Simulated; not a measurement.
# TaSiAs: a trial structure relaxed

Aim: relax TaSiAs from this start, KZnP type (P6_3/mmc, No. 194), and see where it ends.

Computed with an electronic-structure code (DFT PBEsol, scalar-relativistic, plane waves, PAW, unless a step's input says otherwise).

## 1. The system as given

It takes space group P6_3/mmc (No. 194, hexagonal). Conventional cell: a = 3.582 Å, b = 3.582 Å, c = 8.880 Å, α = 90.00°, β = 90.00°, γ = 120.00°. Ta (site symmetry -3m) is surrounded by 6 Si at 3.03 Å and 6 As at 3.03 Å. Around Si (site symmetry -6m2) lie 3 As at 2.07 Å. As (site symmetry -6m2) has 3 Si at 2.07 Å as nearest neighbours.

Coordinates:

```xyz
6
Lattice="3.5818 0.0000 0.0000 -1.7909 3.1019 0.0000 0.0000 0.0000 8.8800" Properties=species:S:1:pos:R:3 pbc="T T T"
Ta    0.0000    0.0000    0.0000
Ta    0.0000    0.0000    4.4400
Si    0.0000    2.0679    6.6600
Si    1.7909    1.0340    2.2200
As    0.0000    2.0679    2.2200
As    1.7909    1.0340    6.6600
```

## 2. Quick check of gap, pressure and forces

Contents of input.yaml:

```yaml
crystal:
  lattice:
    - [3.58178152, 0.0, 0.0]
    - [-1.79089076, 3.1019137871, 0.0]
    - [0.0, 0.0, 8.8800194656]
  atoms:
    - { symbol: Ta, position: [0.0, 0.0, 0.0] }
    - { symbol: Ta, position: [0.0, 0.0, 0.5] }
    - { symbol: Si, position: [0.3333333333, 0.6666666667, 0.75] }
    - { symbol: Si, position: [0.6666666667, 0.3333333333, 0.25] }
    - { symbol: As, position: [0.3333333333, 0.6666666667, 0.25] }
    - { symbol: As, position: [0.6666666667, 0.3333333333, 0.75] }
basis:
  ecutwfc: 420
kpoints:
  mp_grid: { grid: [6, 6, 2] }
hamiltonian:
  xc: pbesol
scf:
  occupations: { method: gaussian, width: 0.1 }
  lower_state_search: "off"
output:
  forces: true
  stress: true
  eigenvalues: true
```

Started as:

```bash
$ dft run input.yaml --threads 1 --pin off --max-ram 2560MiB --backend cpu --events-out ev --progress --plain --runs-dir out
```

The log of the run (excerpt; [...] marks lines left out):

```text
Warning: RAYON_NUM_THREADS=1 ignored (pool sized by the plan → 1); use --threads N
[...]
Pseudopotentials: kind: paw
Pseudopotential: Ta, paw, valence charge 13, recommended cutoff 420 eV (normal), Ta.paw
Pseudopotential: Si, paw, valence charge 4, recommended cutoff 420 eV (normal), Si.paw
Pseudopotential: As, paw, valence charge 15, recommended cutoff 420 eV (normal), As.paw
Functional definition: PBEsol
[...]
Crystal: 6 atoms, lattice volume = 98.660 Å³
Basis set: ecut = 420 eV, 1883 PW (Γ), exchange–correlation on 48×48×120 points (8 copies of the dense FFT grid, shifted against one another)
Bands: 39, of which v1, the nominal top of the filled ones, is band 32 counted from 1 (31 counted from 0)
[...]
SCF converged after 7 iterations
Free energy (F): -30472.404824 eV
[...]
E sigma→0 (E₀):  -30472.388497 eV
Entropy (-TS):   -0.032656 eV (-5.443 meV/atom)
Fermi energy:    15.567655 eV
[...]
--- Forces (eV/Å), atoms counted from 1 ---
  atom   1  Ta     0.00000000     0.00000000    -0.00000000
  atom   2  Ta     0.00000000     0.00000000     0.00000000
  atom   3  Si    -0.00000000     0.00000000     0.00000000
  atom   4  Si    -0.00000000    -0.00000000     0.00000000
  atom   5  As    -0.00000000     0.00000000     0.00000000
  atom   6  As    -0.00000000    -0.00000000     0.00000000
[...]
--- Stress (GPa, compression-positive) ---
       36.253175       0.000000       0.000000
       -0.000000      36.253175       0.000000
        0.000000       0.000000     -14.055817
  P = ⅓ Tr σ = 19.4835 GPa (194.835 kbar)
--- Band table (eV; the first three rows and the last of 14) ---
[...]
```

Wall time 3.6 s (1 thread of Arm Neoverse V2, shared host); peak memory 0.37 GiB.

Read-out: pressure 19.5 GPa, largest force 0.00 eV/Å, gap on this mesh none (metal). Stress or forces are large, so a loose relaxation on a coarse mesh comes first.

(Continued in part 2 of 4.)
